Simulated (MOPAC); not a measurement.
## Cd$_{2}$SeS: one setting at a time in MOPAC

Simulated with MOPAC 23.2.5. This is a test of settings. The cell was built from a prototype and was relaxed with r2SCAN in plane waves (unnamed code). It may be hypothetical. All runs are without spin polarisation.

Space group P3m1 (No. 156), trigonal; conventional cell a = 4.251 Å, c = 6.929 Å, 27.11 Å³ an atom. S is surrounded by 4 Cd at 2.55–2.57 Å; Se is surrounded by 4 Cd at 2.63–2.66 Å; Cd is surrounded by 1 S at 2.55 Å and 3 Se at 2.63 Å; Cd is surrounded by 3 S at 2.57 Å and 1 Se at 2.66 Å.

The base run uses PM7 on a cluster of 72 atoms.

```
PM7 1SCF GRADIENTS AUX(PRECISION=6) THREADS=1
crystal as a cluster of 3x3x2 conventional cells

S 2.125272 1 1.227026 1 0.019624 1
Se 0.000000 1 2.454053 1 3.451190 1
Cd 2.125272 1 1.227026 1 4.401516 1
Cd 0.000000 1 2.454053 1 0.789452 1
S 2.125272 1 1.227026 1 6.949050 1
Se 0.000000 1 2.454053 1 10.380616 1
Cd 2.125272 1 1.227026 1 11.330941 1
Cd 0.000000 1 2.454053 1 7.718877 1
S 0.000000 1 4.908106 1 0.019624 1
Se -2.125272 1 6.135132 1 3.451190 1
Cd 0.000000 1 4.908106 1 4.401516 1
Cd -2.125272 1 6.135132 1 0.789452 1
S 0.000000 1 4.908106 1 6.949050 1
Se -2.125272 1 6.135132 1 10.380616 1
Cd 0.000000 1 4.908106 1 11.330941 1
Cd -2.125272 1 6.135132 1 7.718877 1
S -2.125272 1 8.589185 1 0.019624 1
Se -4.250544 1 9.816211 1 3.451190 1
Cd -2.125272 1 8.589185 1 4.401516 1
Cd -4.250544 1 9.816211 1 0.789452 1
S -2.125272 1 8.589185 1 6.949050 1
Se -4.250544 1 9.816211 1 10.380616 1
Cd -2.125272 1 8.589185 1 11.330941 1
[... 35 lines left out ...]
Cd 8.501088 1 4.908106 1 4.401516 1
Cd 6.375816 1 6.135132 1 0.789452 1
S 8.501088 1 4.908106 1 6.949050 1
Se 6.375816 1 6.135132 1 10.380616 1
Cd 8.501088 1 4.908106 1 11.330941 1
Cd 6.375816 1 6.135132 1 7.718877 1
S 6.375816 1 8.589185 1 0.019624 1
Se 4.250544 1 9.816211 1 3.451190 1
Cd 6.375816 1 8.589185 1 4.401516 1
Cd 4.250544 1 9.816211 1 0.789452 1
S 6.375816 1 8.589185 1 6.949050 1
Se 4.250544 1 9.816211 1 10.380616 1
Cd 6.375816 1 8.589185 1 11.330941 1
Cd 4.250544 1 9.816211 1 7.718877 1
Tv 12.751633 1 -0.000000 1 0.000000 1
Tv -6.375816 1 11.043238 1 0.000000 1
Tv 0.000000 1 0.000000 1 13.858851 1
```

Command: `mopac run.mop`. It took 5.8 s on 1 thread of Arm Neoverse V1 (shared host), peak memory 0.038 GiB.

It converged with a gap of 5.13 eV. MOPAC's gap is a Hartree-Fock orbital gap, usually far wider than a measured one, and its energy is the heat of formation.

Each further run moved one setting: method (Hamiltonian); ITRY (limit on SCF cycles); cluster (size of the cluster in conventional cells). Changes are from the base run, which isn't itself converged in every setting; energies of another Hamiltonian, functional, basis or charge aren't compared.

```
                          setting   how it ended  gap change (eV)  energy change (meV/atom)  time (s)
                     method = RM1        refused                –                         –      0.04
                 method = PM6-ORG        refused                –                         –      0.04
                     method = AM1        refused                –                         –      0.04
                   method = MNDOD        refused                –                         –      0.04
       ITRY = 3 (poor on purpose)  not converged                –                         –      0.77
cluster = 1x1x1 (poor on purpose)        refused                –                         –      0.04
```

With method = RM1 nothing was computed: the Hamiltonian has no parameters for an element here. With method = PM6-ORG nothing was computed: the Hamiltonian has no parameters for an element here. With method = AM1 nothing was computed: the Hamiltonian has no parameters for an element here. With method = MNDOD nothing was computed: the Hamiltonian has no parameters for an element here. With ITRY = 3 the cycle ended unconverged. With cluster = 1x1x1 nothing was computed: the program stopped at its input check.

The end of the log, shortened, for method = RM1:

```
  S: (RM1): G.B. ROCHA, R.O. FREIRE, A.M.SIMAS, J.J.P. STEWART, J. COMP. CHEM. 27, 1101 (2006)
 DATA ARE NOT AVAILABLE FOR ELEMENT NO. 34
 DATA ARE NOT AVAILABLE FOR ELEMENT NO. 48
          SOME ELEMENTS HAVE BEEN SPECIFIED FOR WHICH
          NO PARAMETERS ARE AVAILABLE.  CALCULATION STOPPED.
          Parameters for some elements are missing
           Empirical Formula: S18 Se18 Cd36  =    72 atoms
 *     Error and normal termination messages reported in this calculation     *
 * Parameters for some elements are missing                                   *
 * JOB ENDED NORMALLY                                                         *
 TOTAL JOB TIME:             0.00 SECONDS
 == MOPAC DONE ==
```

